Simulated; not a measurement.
A first try at the interaction energy of a dimer with the counterpoise correction of CH₃BO, SMILES BC=O, using the program, Python API.

Script `run_dimer.py`:
```python
import dft as az

FIRST = [
    ("B", (-0.4505, 0.0298, -0.5853)),
    ("C", (0.4801, -0.1047, 0.602)),
    ("O", (0.6283, 0.8156, 1.3746)),
    ("H", (-0.5942, -0.8036, -1.3599)),
    ("H", (-1.0735, 1.0875, -0.7683)),
    ("H", (1.0098, -1.0245, 0.7369)),
]
SECOND = [
    ("B", (4.4816, -2.6829, 0.9276)),
    ("C", (3.9103, -1.4484, 1.5936)),
    ("O", (4.2493, -1.142, 2.7148)),
    ("H", (4.163, -3.0284, -0.1185)),
    ("H", (5.3091, -3.3855, 1.5292)),
    ("H", (3.1952, -0.8606, 1.0571)),
]

def energy(atoms, ghosts=()):
    molecule = az.Crystal.molecule()
    for symbol, xyz in atoms:
        molecule = molecule.atom(symbol, xyz)
    calc = (
        molecule.calculation()
        .basis(gaussian="cc-pVDZ")
        .correlation("mp2")
        .kpoints(2, 2, 2)
    )
    deck = calc.input()
    if ghosts:
        deck = deck.set(az.key.basis.gaussian.ghost_atoms, [{"symbol": s, "position_ang": list(xyz)} for s, xyz in ghosts])
    return az.Session.from_dict(deck).plan().execute().report["free_energy_ev"]

both = energy(FIRST + SECOND)
alone = energy(FIRST) + energy(SECOND)
ghosted = energy(FIRST, SECOND) + energy(SECOND, FIRST)
print(f"dimer {both:.6f} eV")
print(f"interaction, uncorrected   {96.485332 * (both - alone):8.3f} kJ/mol")
print(f"interaction, counterpoise  {96.485332 * (both - ghosted):8.3f} kJ/mol")
print(f"basis-set superposition    {96.485332 * (alone - ghosted):8.3f} kJ/mol")
```

Running `python run_dimer.py` prints:
```text
Traceback (most recent call last):
  File "run_dimer.py", line 35, in <module>
    both = energy(FIRST + SECOND)
  File "run_dimer.py", line 33, in energy
    return az.Session.from_dict(deck).plan().execute().report["free_energy_ev"]
           ~~~~~~~~~~~~~~~~~~~~^^^^^^
dft.RefusalError: invalid value for `basis.gaussian`: such a run doesn't read kpoints; remove what it names
```

What is wrong, and how is it mended?

The fault: a molecule in a Gaussian basis takes no k-points. Mended:

```diff
--- before
+++ after
@@ -27,3 +27,2 @@
         .correlation("mp2")
-        .kpoints(2, 2, 2)
     )
```

After the fix:

Running `python run_dimer.py` prints:
```text
dimer -7591.857498 eV
interaction, uncorrected      1.229 kJ/mol
interaction, counterpoise     3.896 kJ/mol
basis-set superposition       2.667 kJ/mol
```

Total energies depend on the basis set; only differences at equal settings carry meaning. The dimer is a generated trial pose of unrelaxed monomers, not a minimum, so the figure is no binding energy, and the basis set is small. Wall time of the script: 5.2 s on 1 thread of Arm Neoverse V2, on a shared host, peak memory 0.25 GiB.
